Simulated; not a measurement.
# TaCuN2: the cost of one run

Computed with an electronic-structure code (DFT r²SCAN+U (U_eff = 3 eV on Cu d, Ta d), plane waves, PAW, no spin–orbit coupling unless a run says so, unless a step's input says otherwise).

## 1. Starting point

It takes space group R-3m (No. 166, trigonal). Conventional cell: a = 3.136 Å, b = 3.136 Å, c = 17.438 Å, α = 90.00°, β = 90.00°, γ = 120.00°. Ta (site symmetry -3m) is surrounded by 6 N at 1.99 Å. Cu (site symmetry -3m) is surrounded by 2 N at 2.08 Å. N (site symmetry 3m) is surrounded by 3 Ta at 1.99 Å and 1 Cu at 2.08 Å.

As a file:

```cif
data_structure
_symmetry_space_group_name_H-M 'P 1'
_symmetry_Int_Tables_number 1
_cell_length_a 6.0881
_cell_length_b 6.0881
_cell_length_c 12.1763
_cell_angle_alpha 29.850
_cell_angle_beta 29.850
_cell_angle_gamma 29.850
_cell_volume 99.01
loop_
_atom_site_label
_atom_site_type_symbol
_atom_site_fract_x
_atom_site_fract_y
_atom_site_fract_z
_atom_site_occupancy
Ta1 Ta 0.50000 0.50000 0.25000 1
Cu1 Cu 0.00000 0.00000 0.00000 1
N1 N 0.11900 0.11900 0.05950 1
N2 N 0.88100 0.88100 0.44050 1
Ta2 Ta 0.50000 0.50000 0.75000 1
Cu2 Cu 0.00000 0.00000 0.50000 1
N3 N 0.11900 0.11900 0.55950 1
N4 N 0.88100 0.88100 0.94050 1
```

Magnetic order typed: antiferromagnetic, doubled cell 0 0 1/2.

## 2. From atoms, symmetry kept, no search

Contents of input.yaml:

```yaml
crystal:
  lattice:
    - [1.56800068, 0.90528562, 5.81266905]
    - [-1.56800068, 0.90528562, 5.81266905]
    - [0.0, -3.62114246, 11.6253381]
  atoms:
    - { symbol: Ta, position: [0.5, 0.5, 0.25], spin: 1.0 }
    - { symbol: Cu, position: [0.0, 0.0, 0.0], spin: 1.0 }
    - { symbol: "N", position: [0.119, 0.119, 0.0595] }
    - { symbol: "N", position: [0.881, 0.881, 0.4405] }
    - { symbol: Ta, position: [0.5, 0.5, 0.75], spin: -1.0 }
    - { symbol: Cu, position: [0.0, 0.0, 0.5], spin: -1.0 }
    - { symbol: "N", position: [0.119, 0.119, 0.5595] }
    - { symbol: "N", position: [0.881, 0.881, 0.9405] }
basis:
  ecutwfc: 500
  ecutrho_ratio: 4
kpoints:
  mp_grid: { grid: [7, 7, 4] }
hamiltonian:
  xc: r2scan
  hubbard:
    sites:
      - { site: 0, l: d, u_eff: 3.0 }
      - { site: 1, l: d, u_eff: 3.0 }
      - { site: 4, l: d, u_eff: 3.0 }
      - { site: 5, l: d, u_eff: 3.0 }
scf:
  occupations: { method: gaussian, width: 0.05 }
  lower_state_search: "off"
  max_iter: 150
output:
  forces: true
  stress: true
  eigenvalues: true
  populations: true
  hubbard:
    sites:
      - { site: 0, l: d }
      - { site: 1, l: d }
      - { site: 4, l: d }
      - { site: 5, l: d }
magnetization:
  spin_polarized: true
```

On the command line:

```bash
dft run input.yaml --threads 8 --pin off --max-ram 12288MiB --backend cpu --events-out ev --progress --plain --runs-dir out
```

What time and memory should one allow on 8 threads of Arm Neoverse V1, shared host?

About 31 s, with a peak of 1.2 GiB.
